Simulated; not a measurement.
# BiB2: the cost of one run

Method: DFT PBEsol, scalar-relativistic, plane waves, PAW.

1 further run of the same task is left out (set aside as unsound or not needed). Runs told in other sessions of the task aren't counted.

**1. The starting structure**

Symmetry: P6/mmm, No. 191, hexagonal system. Conventional cell: a = 3.126 Å, b = 3.126 Å, c = 3.484 Å, α = 90.00°, β = 90.00°, γ = 120.00°. Around Sc (site symmetry 6/mmm) lie 12 B at 2.51 Å. B (site symmetry -6m2) is surrounded by 3 B at 1.80 Å and 6 Sc at 2.51 Å.

Structure file:

```
CELL_PARAMETERS angstrom
3.12602 0.00000 0.00000
-1.56301 2.70721 0.00000
0.00000 0.00000 3.48369
ATOMIC_POSITIONS crystal
Sc 0.00000 0.00000 0.00000
B 0.33333 0.66667 0.50000
B 0.66667 0.33333 0.50000
```

It is the result of an earlier relaxation at this level (volume 9.83 Å³/atom; gap on the mesh: none (metal)).

**2. Swap Sc → Bi**

The start of BiB2: fractional positions of relaxed ScB2, cell scaled by 0.957, a guess from tabulated radii.

**3. Quick check of gap, pressure and forces (BiB2)**

File input.yaml:

```yaml
crystal:
  lattice:
    - [2.9920783606, 0.0, 0.0]
    - [-1.4960391803, 2.5912158704, 0.0]
    - [0.0, 0.0, 3.334423816]
  atoms:
    - { symbol: Bi, position: [0.0, 0.0, 0.0] }
    - { symbol: B, position: [0.3333333333, 0.6666666667, 0.5] }
    - { symbol: B, position: [0.6666666667, 0.3333333333, 0.5] }
basis:
  ecutwfc: 420
kpoints:
  mp_grid: { grid: [6, 6, 6] }
hamiltonian:
  xc: pbesol
scf:
  occupations: { method: gaussian, width: 0.1 }
output:
  forces: true
  stress: true
  eigenvalues: true
```

Run with:

```sh
dft run input.yaml --threads 1 --pin off --max-ram 2560MiB --backend cpu --events-out ev --progress --plain --runs-dir out
```

Q: Estimate wall time and peak memory on 1 thread of Arm Neoverse V1, shared host.

About 1 s, with a peak of 0.26 GiB.
